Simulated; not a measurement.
# TaAl2N3: one candidate of a structure search, part 4 of 4

Where does this trial cell of TaAl2N3 go when cell and atoms are let free?

DFT PBE, scalar-relativistic, plane waves, PAW. The steps go on from the part before.

### 7 The same system, input altered

File input.yaml:

```yaml
crystal:
  lattice:
    - [2.8844652748, 0.0, 0.0]
    - [-1.4422326374, 2.4980202043, 0.0]
    - [0.0, 0.0, 15.6636761363]
  atoms:
    - { symbol: Ta, position: [0.0, 0.0, 0.0] }
    - { symbol: Ta, position: [0.0, 0.0, 0.5] }
    - { symbol: Al, position: [0.0, 0.0, 0.6718837507] }
    - { symbol: Al, position: [0.0, 0.0, 0.3281162493] }
    - { symbol: Al, position: [0.0, 0.0, 0.8281162493] }
    - { symbol: Al, position: [0.0, 0.0, 0.1718837507] }
    - { symbol: "N", position: [0.3333333333, 0.6666666667, 0.75] }
    - { symbol: "N", position: [0.3333333333, 0.6666666667, 0.0972690927] }
    - { symbol: "N", position: [0.3333333333, 0.6666666667, 0.4027309073] }
    - { symbol: "N", position: [0.6666666667, 0.3333333333, 0.9027309073] }
    - { symbol: "N", position: [0.6666666667, 0.3333333333, 0.25] }
    - { symbol: "N", position: [0.6666666667, 0.3333333333, 0.5972690927] }
basis:
  ecutwfc: 420
kpoints:
  mp_grid: { grid: [12, 12, 4] }
hamiltonian:
  xc: pbe
scf:
  occupations: { method: gaussian, width: 0.1 }
  max_iter: 50
output:
  forces: true
  eigenvalues: true
  stress: true
ecutwfc: 400
```

On the command line:

```
$ dft run input.yaml --threads 1 --pin off --max-ram 2560MiB --backend cpu --events-out ev --progress --plain --runs-dir out
```

Standard output:

```text
Error: YAML parse error: error: line 32 column 1: unknown field `ecutwfc`, expected one of crystal, accuracy, basis, kpoints, hamiltonian, magnetization, projection, total_charge, correlation, batch, efield, external_charges, scf, relax, neb, saddle, md, ramp, phonons, dielectric, real_time, elastic, magnetic_configurations, gw, evaluate, workflow, output, checkpoint, execution
  --> <input>:32:1
   |
30 |   eigenvalues: true
31 |   stress: true
32 | ecutwfc: 400
   | ^ unknown field `ecutwfc`, expected one of crystal, accuracy, basis, kpoints, hamiltonian, magnetization, projection, total_charge, correlation, batch, efield, external_charges, scf, relax, neb, saddle, md, ramp, phonons, dielectric, real_time, elastic, magnetic_configurations, gw, evaluate, workflow, output, checkpoint, execution
```

Wall time 0.02 s (1 thread of Arm Neoverse V1, shared host); peak memory 0.022 GiB.

### 8 Reading the log

The program refused the input before any cycle. It says: «line 32 column 1: unknown field `ecutwfc`, expected one of crystal, accuracy, basis, kpoints, hamiltonian, magnetization, ...»

In the input, ecutwfc is 400. The key belongs to a different code's input format, or to another block.

What to do: delete ecutwfc.

### 9 What came out

The summary covers parts 1 to 4. Changes of volume or cell count from the first structure of part 1.

| quantity | value |
| --- | --- |
| symmetry at the end (tolerance 0.05 Å) | space group P6_3/mmc (No. 194) |
| conventional cell | a = 2.884 Å, b = 2.884 Å, c = 15.664 Å, α = 90.00°, β = 90.00°, γ = 120.00° |
| volume | 9.41 Å³/atom |
| energy over the elements (uncorrected; H, N, O, F and Cl as molecules) | -0.95 eV/atom |
| gap on the mesh | none (metal) |

What this shows: The space group P6_3/mmc (No. 194) is kept, and the volume per atom shrinks by 28.4 % from the first guess. It lies below the elements, which doesn't yet make it stable: competing phases were not computed in this session. No finished test with a distortion of lower symmetry is shown, so the end may be a saddle point. The runs treat Ta without spin-orbit coupling. Other magnetic orders were not searched.
